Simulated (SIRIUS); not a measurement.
# NiMoIrPdW (P3m1) in SIRIUS: single point with BP86

Aim: the single point of NiMoIrPdW with BP86.

Program: SIRIUS 7.12.0. These are calculated values, not measurements. Logs are shortened: lines on timing, memory, paths and dates and some standing lists are left out, and cuts for length are marked. The log counts tension as positive stress, the text compression.

### 1 The crystal as given

Symmetry: P3m1, No. 156, trigonal system. The conventional cell has a = 2.761 Å, b = 2.761 Å, c = 11.341 Å, α = 90.00°, β = 90.00°, γ = 120.00°. Around Ni (site symmetry 3m) lie 3 W at 2.59 Å and 3 Pd at 2.68 Å and 6 Ni at 2.76 Å. Around Mo (site symmetry 3m) lie 3 Ir at 2.66 Å and 1 W at 2.66 Å and 6 Mo at 2.76 Å. Pd (site symmetry 3m) is surrounded by 3 Ni at 2.68 Å and 6 Pd at 2.76 Å and 3 Ir at 2.84 Å. Ir (site symmetry 3m) is surrounded by 3 Mo at 2.66 Å and 6 Ir at 2.76 Å and 3 Pd at 2.84 Å. Around W (site symmetry 3m) lie 3 Ni at 2.59 Å and 1 Mo at 2.66 Å and 6 W at 2.76 Å.

The cell was built by a generator and needn't be a form met in nature.

### 2 Single point, BP86, collinear spin, ferromagnetic start

sirius.json

```json
{
  "control": {
    "processing_unit": "cpu",
    "verbosity": 2,
    "num_bands_to_print": 52,
    "print_forces": true,
    "print_stress": true
  },
  "parameters": {
    "electronic_structure_method": "pseudopotential",
    "xc_functionals": ["XC_GGA_X_B88", "XC_GGA_C_P86"],
    "gk_cutoff": 6.4,
    "pw_cutoff": 20.0,
    "ngridk": [6, 6, 2],
    "shiftk": [0, 0, 0],
    "smearing": "gaussian",
    "smearing_width": 0.0073498644,
    "num_bands": 52,
    "num_mag_dims": 1,
    "num_dft_iter": 100,
    "energy_tol": 1e-08,
    "density_tol": 1e-06,
    "fixed_mag": 0.9
  },
  "iterative_solver": {
    "type": "davidson",
    "min_tolerance": 1e-10
  },
  "mixer": {
    "type": "anderson",
    "beta": 0.5,
    "max_history": 8
  },
  "settings": {
    "tol_ne": 1e-10,
    "smooth_initial_mag": true
  },
  "unit_cell": {
    "lattice_vectors": [
      [1.0, 0.0, 0.0],
      [-0.5, 0.866023370207, 0.0],
      [0.0, 0.0, 4.107719557516]
    ],
    "lattice_vectors_scale": 5.2171180903,
    "atom_coordinate_units": "lattice",
    "atom_types": ["Ni", "Mo", "Pd", "Ir", "W"],
    "atom_files": {
      "Mo": "Mo.json",
      "Ir": "Ir.json",
      "W": "W.json",
      "Pd": "Pd.json",
      "Ni": "Ni.json"
    },
    "atoms": {
      "Ni": [
        [0.0, 0.0, 0.70917, 0.0, 0.0, 1.0]
      ],
      "Mo": [
        [0.66667, 0.33333, 0.29425, 0.0, 0.0, 1.0]
      ],
      "Pd": [
        [0.66667, 0.33333, 0.89901, 0.0, 0.0, 0.0]
      ],
      "Ir": [
        [0.0, 0.0, 0.10604, 0.0, 0.0, 0.6]
      ],
      "W": [
        [0.66667, 0.33333, 0.52921, 0.0, 0.0, 0.0]
      ]
    }
  }
}
```

Potentials or basis: GBRV 1.5 PBE (ultrasoft).

Command:

```console
upf_to_json mo_pbe_v1.uspp.F.UPF
upf_to_json ir_pbe_v1.2.uspp.F.UPF
upf_to_json w_pbe_v1.2.uspp.F.UPF
upf_to_json pd_pbe_v1.4.uspp.F.UPF
upf_to_json ni_pbe_v1.4.uspp.F.UPF
OMP_NUM_THREADS=4 sirius.scf --input=sirius.json --output=out.json --task=0
```

Log:

```text
[info] SIRIUS version : 7.12.0
[info] number of MPI ranks           : 1
[info] MPI grid                      : 1 1
[info] maximum number of OMP threads : 4
[fft] FFT context for density and potential
[fft] =====================================
[fft]   comm size                             : 1
[fft]   plane wave cutoff                     : 20
[fft]   grid size                             : 36 36 144   total : 186624
[fft]   grid limits                           : -17 18   -17 18   -71 72
[fft]   number of G-vectors within the cutoff : 34167
[fft]   local number of G-vectors             : 34167
[fft]   number of G-shells                    : 9268
[fft] FFT context for coarse grid
[fft] =====================================
[fft]   comm size                             : 1
[fft]   plane wave cutoff                     : 12.8
[fft]   grid size                             : 24 24 90   total : 51840
[fft]   grid limits                           : -11 12   -11 12   -44 45
[fft]   number of G-vectors within the cutoff : 8996
[fft]   local number of G-vectors             : 8996
[fft]   number of G-shells                    : 2554
[unit cell] lattice vectors
[unit cell]   a1 :       5.2171180903      0.0000000000      0.0000000000
[unit cell]   a2 :      -2.6085590451      4.5181461913      0.0000000000
[unit cell]   a3 :       0.0000000000      0.0000000000     21.4304580134
[unit cell] reciprocal lattice vectors
[unit cell]   b1 :       1.2043402504      0.6953278005     -0.0000000000
[unit cell]   b2 :       0.0000000000      1.3906556010      0.0000000000
[unit cell]   b3 :       0.0000000000     -0.0000000000      0.2931895017
[unit cell] unit cell volume :       505.15237493 [a.u.^3]
[unit cell] 1/sqrt(omega)    :         0.04449270
[unit cell] MT volume        :         0.00000000 ( 0.00%)
[unit cell] IT volume        :       505.15237493 (100.00%)
[unit cell] number of atom types : 5
[unit cell] type id : 0 symbol : Ni mt_radius : 202.727528 num_atoms : 1
[unit cell] type id : 1 symbol : Mo mt_radius : 202.994229 num_atoms : 1
[unit cell] type id : 2 symbol : Pd mt_radius : 204.661747 num_atoms : 1
[unit cell] type id : 3 symbol : Ir mt_radius : 151.845137 num_atoms : 1
[unit cell] type id : 4 symbol :  W mt_radius : 205.008899 num_atoms : 1
[unit cell] total number of atoms : 5
[unit cell] number of symmetry classes : 5
[unit cell] number of PAW atoms : 0
[unit cell] atom id  type id  class id             position                      vector_field
[unit cell] ------------------------------------------------------------------------------------------
[unit cell]      0        0        0      0.00000   0.00000   0.70917      0.00000   0.00000   1.00000
[unit cell]      1        1        1      0.66667   0.33333   0.29425      0.00000   0.00000   1.00000
[unit cell]      2        2        2      0.66667   0.33333   0.89901      0.00000   0.00000   0.00000
[unit cell]      3        3        3      0.00000   0.00000   0.10604      0.00000   0.00000   0.60000
[unit cell]      4        4        4      0.66667   0.33333   0.52921      0.00000   0.00000   0.00000
[unit cell] atom id         position (Cartesian, a.u.)
[unit cell] ---------------------------------------------
[unit cell]      0       0.000000    0.000000   15.197838
[unit cell]      1       2.608585    1.506034    6.305912
[unit cell]      2       2.608585    1.506034   19.266196
[unit cell]      3       0.000000    0.000000    2.272486
[unit cell]      4       2.608585    1.506034   11.341213
[unit cell] class id : 0 atom id : 0
[unit cell] class id : 1 atom id : 1
[unit cell] class id : 2 atom id : 2
[unit cell] class id : 3 atom id : 3
[unit cell] class id : 4 atom id : 4
[unit cell] minimum bond length:     4.893479
[unit cell] total number of pseudo wave-functions: 63
[sym] space group number   : 1
[sym] international symbol : P1
[sym] Hall symbol          : P 1
[sym] space group transformation matrix :
[sym]   1.0000 -1.0000  0.0000
[sym]   1.0000  0.0000  0.0000
[sym]   0.0000  0.0000  1.0000
[sym] space group origin shift :
[sym]   0.0000  0.0000  0.0000
[sym] number of space group operations  : 1
[sym] number of magnetic group operations : 1
[sym] metric tensor error: 0.0000e+00
[sym] rotation matrix error: 4.4409e-16
[... 498 lines left out ...]
[diagonalize] ik:   39   -3.065732   -1.979621   -1.617582   -1.607859   -1.606470   -1.505642   -1.111925   -1.105519   -1.103512   -1.087000   -1.074922   -1.073163   -0.690721   -0.666715   -0.657413   -0.580988   -0.554319   -0.546296    0.491904    0.517858    0.532908    0.545342    0.552572    0.570044    0.582055    0.610542    0.618641    0.630952    0.632069    0.661634    0.668646    0.675559    0.688903    0.706033    0.710322    0.727555    0.737565    0.760303    0.771662    0.779860    0.780628    0.824043    0.831393    0.862953    0.884720    0.906730    0.939223    0.943015    1.001251    1.030577    1.055563    1.088286
[diagonalize]            -3.045269   -1.977936   -1.596613   -1.588718   -1.587293   -1.504036   -1.109063   -1.102924   -1.100625   -1.081569   -1.071466   -1.067678   -0.688655   -0.664191   -0.655391   -0.579531   -0.552005   -0.544840    0.495560    0.520469    0.534866    0.548099    0.555781    0.572423    0.585333    0.617576    0.622653    0.636107    0.637290    0.670903    0.675276    0.687002    0.694429    0.718982    0.723289    0.730705    0.741807    0.764769    0.777313    0.783412    0.784538    0.828994    0.834139    0.865638    0.886281    0.909243    0.941693    0.946097    1.004681    1.033222    1.057744    1.091282
[find] Charges and magnetic moments
[find] --------------------------------------------------------------------------------
[find] atom                moment                |moment|
[find] --------------------------------------------------------------------------------
[find]    0 [  0.00000,   0.00000,   0.40774]    0.407736
[find]    1 [  0.00000,   0.00000,   0.05122]    0.051220
[find]    2 [  0.00000,   0.00000,   0.07421]    0.074212
[... 10 lines left out ...]
[find] <rho|V^{H}>                    :     247.38869250
[find] one-electron contribution      :    -192.50930593 (Ha),    -385.01861186 (Ry)
[find] hartree contribution           :     123.69434625
[find] xc contribution                :     -89.42507574
[find] ewald contribution             :    -353.29334767
[find] PAW contribution               :       0.00000000
[find] smearing (-TS)                 :      -0.00459008
[find] SCF correction                 :       0.00000035
[find] Total energy                   :    -511.53338274 (Ha),   -1023.06676548 (Ry)
[find] Free energy (E-TS)             :    -511.53797283 (Ha),   -1023.07594565 (Ry)
[find] band gap (eV)                  :       0.00000000
[find] Efermi_up                      :       0.73184938
[find] Efermi_dn                      :       0.72971658
[find] iteration : 88, RMS (target) : 5.1166e-07 (1.0000e-06) , energy difference (target) : -6.9837e-09 (1.0000e-08)
[find] bands are converged : true
[find] iterative solver converged : true
[find] converged after 89 SCF iterations!
[find] Charges and magnetic moments
[find] --------------------------------------------------------------------------------
[find] atom                moment                |moment|
[find] --------------------------------------------------------------------------------
[find]    0 [  0.00000,   0.00000,   0.40774]    0.407736
[find]    1 [  0.00000,   0.00000,   0.05122]    0.051220
[find]    2 [  0.00000,   0.00000,   0.07421]    0.074212
[find]    3 [  0.00000,   0.00000,   0.12891]    0.128909
[find]    4 [  0.00000,   0.00000,   0.06763]    0.067630
[find] total charge          : 77.000000
[find] total moment          : [  0.00000,   0.00000,   0.90000], magnitude : 0.900000
[find] Energy
[find] --------------------------------------------------------------------------------
[find] valence_eval_sum               :     -17.35107642
[find] <rho|V^{XC}>                   :     -72.22487478
[find] <rho|E^{XC}>                   :     -89.42507574
[find] <mag|B^{XC}>                   :      -0.00558820
[find] <rho|V^{H}>                    :     247.38869250
[find] one-electron contribution      :    -192.50930593 (Ha),    -385.01861186 (Ry)
[find] hartree contribution           :     123.69434625
[find] xc contribution                :     -89.42507574
[find] ewald contribution             :    -353.29334767
[find] PAW contribution               :       0.00000000
[find] smearing (-TS)                 :      -0.00459008
[find] SCF correction                 :       0.00000035
[find] Total energy                   :    -511.53338274 (Ha),   -1023.06676548 (Ry)
[find] Free energy (E-TS)             :    -511.53797283 (Ha),   -1023.07594565 (Ry)
[find] band gap (eV)                  :       0.00000000
[find] Efermi_up                      :       0.73184938
[find] Efermi_dn                      :       0.72971658
[ground_state] === stress tensor components [kbar] ===
[ground_state] === stress_kin ===
[ground_state] -44459.496018    0.000273    0.001127
[ground_state]     0.000273-44459.495981   -0.000588
[ground_state]     0.001127   -0.000588-44361.174039
[ground_state] === stress_har ===
[ground_state] -31347.414886    0.063482    0.003282
[ground_state]     0.063482-31347.419454   -0.000751
[ground_state]     0.003282   -0.000751-9347.048735
[ground_state] === stress_ewald ===
[ground_state] 61785.215317    0.119759    0.003394
[ground_state]     0.11975961785.201225   -0.000655
[ground_state]     0.003394   -0.00065582194.186416
[ground_state] === stress_vloc ===
[ground_state]  2691.404017   -0.182168   -0.007776
[ground_state]    -0.182168 2691.421630    0.001734
[ground_state]    -0.007776    0.001734-39837.541711
[ground_state] === stress_xc ===
[ground_state] -9456.690320    0.000160    0.000018
[ground_state]     0.000160-9456.690389   -0.000006
[ground_state]     0.000018   -0.000006-9456.364860
[ground_state] === stress_core ===
[ground_state] 22231.159244   -0.000024    0.000021
[ground_state]    -0.00002422231.159236   -0.000024
[ground_state]     0.000021   -0.00002422226.929965
[ground_state] === stress_nonloc ===
[ground_state]  9003.056781    0.000558    0.001183
[ground_state]     0.000558 9003.056427   -0.000499
[ground_state]     0.001184   -0.000499 8923.220147
[ground_state] === stress_us ===
[ground_state] -10450.592165   -0.000209    0.000073
[ground_state]    -0.000209-10450.591223    0.000038
[ground_state]     0.000073    0.000038-10328.062888
[ground_state] === stress_us_nl ===
[ground_state] -1447.535383    0.000349    0.001256
[ground_state]     0.000349-1447.534796   -0.000462
[ground_state]     0.001256   -0.000462-1404.842741
[ground_state] === stress_total ===
[ground_state]    -3.358029    0.001830    0.001322
[ground_state]     0.001830   -3.358529   -0.000752
[ground_state]     0.001322   -0.000752   14.144293
[ground_state] ==== total Forces in Ha/bohr =====
[ground_state] atom:    0, force:       0.0000006     -0.0000002      0.0008825
[ground_state] atom:    1, force:      -0.0000011      0.0000005     -0.0005731
[ground_state] atom:    2, force:      -0.0000005      0.0000002     -0.0012346
[ground_state] atom:    3, force:       0.0000013     -0.0000006      0.0012204
[ground_state] atom:    4, force:      -0.0000004      0.0000001     -0.0003049
[ground_state] ==== ultrasoft contribution from Qij =====
[ground_state] atom:    0, force:      -0.0000013      0.0000006     -0.1139501
[ground_state] atom:    1, force:       0.0000010     -0.0000003     -0.0124908
[ground_state] atom:    2, force:       0.0000001     -0.0000001     -0.0009709
[ground_state] atom:    3, force:      -0.0000001      0.0000001     -0.0006258
[ground_state] atom:    4, force:      -0.0000000     -0.0000000      0.0009305
[ground_state] ==== non-local contribution from Beta-projector =====
[ground_state] atom:    0, force:       0.0000004     -0.0000000      0.0766255
[ground_state] atom:    1, force:      -0.0000007      0.0000003      0.0306102
[ground_state] atom:    2, force:      -0.0000002      0.0000000      0.0168515
[ground_state] atom:    3, force:       0.0000005     -0.0000002     -0.0350760
[ground_state] atom:    4, force:      -0.0000004      0.0000001     -0.0257284
[ground_state] ==== contribution from local potential =====
[ground_state] atom:    0, force:      -0.0000286      0.0000050      8.2098585
[ground_state] atom:    1, force:       0.0000093     -0.0000015     -7.4298267
[ground_state] atom:    2, force:       0.0000206     -0.0000035    -12.8085740
[ground_state] atom:    3, force:      -0.0000167      0.0000027     -8.9866032
[ground_state] atom:    4, force:       0.0000161     -0.0000032     21.0821120
[ground_state] ==== contribution from core density =====
[ground_state] atom:    0, force:       0.0000000     -0.0000000      0.0025815
[ground_state] atom:    1, force:      -0.0000000      0.0000000      0.0000112
[ground_state] atom:    2, force:      -0.0000000      0.0000000      0.0019692
[ground_state] atom:    3, force:       0.0000000     -0.0000000     -0.0059503
[ground_state] atom:    4, force:      -0.0000000     -0.0000000     -0.0017636
[ground_state] ==== Ewald forces from ions =====
[ground_state] atom:    0, force:       0.0000300     -0.0000059     -8.1742331
[ground_state] atom:    1, force:      -0.0000106      0.0000020      7.4111232
[ground_state] atom:    2, force:      -0.0000209      0.0000038     12.7894894
[ground_state] atom:    3, force:       0.0000177     -0.0000032      9.0294756
[ground_state] atom:    4, force:      -0.0000161      0.0000033    -21.0558551
[~DFT_ground_state] local op. applied: 2947193
[~DFT_ground_state] evp. work count: 344508
[~DFT_ground_state] number of iterative solver steps: 106047
```

Run time: 24 min. Hardware: 4 threads of Intel Xeon 6975P-C (Granite Rapids), shared host; peak memory 1.7 GiB.

Results:

- Free energy: -13919.6574 eV
- Pressure: -0.2 GPa
- Largest force: 0.063 eV/Å
- Net moment: 0.90 μB per cell
- Absolute moment: 0.94 μB per cell

Forces on the atoms (eV/Å):
```
Ni   0.000  0.000  0.045
Mo   0.000  0.000 -0.029
Pd   0.000  0.000 -0.063
Ir   0.000  0.000  0.063
W    0.000  0.000 -0.016
```

Caveat: the k mesh is coarse (spacing up to 0.44 Å⁻¹), so the values aren't converged; the moment is held away from its start; the potentials were made for another functional, which shifts forces and pressure; the total moment is fixed, so each spin has its own Fermi level.
